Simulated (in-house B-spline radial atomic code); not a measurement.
# Cm: ionisation energy by several methods

The task here is to estimate one member of a computed series from the others.

The numbers are computed with in-house B-spline radial atomic code version 1 (non-relativistic, several functionals, spin-polarised, exact exchange averaged over the configuration; spherical all-electron atom at the radial basis limit), except any that are marked as measured or tabulated.

## The system

| Item | Value |
| --- | --- |
| element | curium (Z = 96) |
| charge | 0 |
| electrons | 96 |
| configuration | [Rn] 5f7 6d1 7s2 |
| nucleus | point |

The outer shells:

[Rn] 5f7 6d1 7s2
```
[Rn] core
5f [↑ ][↑ ][↑ ][↑ ][↑ ][↑ ][↑ ]
6d [↑ ][  ][  ][  ][  ]
7s [↑↓]
```

Where spins are not typed, each open shell is filled with up spins first.

Set-up of the first run:

The run's settings:

```ini
Z = 96
electrons = 96.0
configuration = [Rn] 5f7 6d1 7s2
hamiltonian = nr
method = tpssh
spin_polarised = True
exact_exchange = averaged over the configuration
```

Launch:

```sh
> python run_scf.py task.json out
```

task.json lists these runs, among others, and the program works through them in turn.

Steps of the session up to this table: TPSSh; CAM-B3LYP; HSE06; M06-2X; B3LYP; LC-ωPBE.

One table of the session follows, with a row left open; its other results are not shown here.

```
   method  ΔSCF (eV)
    TPSSh      7.600
   M06-2X      7.814
    B3LYP          ?
CAM-B3LYP      7.565
    HSE06      7.658
  LC-ωPBE      7.633
```

**Question.** Estimate the row for B3LYP.

As computed: ΔSCF (eV): 7.582. In the column «ΔSCF (eV)» it lies between CAM-B3LYP (7.565) and TPSSh (7.600).

To keep in mind: These runs leave out relativity, which matters at this nuclear charge.

Timing: 6 timed runs behind this took 0.57 to 5.2 s of wall time each (median 1.7 s), on one thread (processor not recorded).
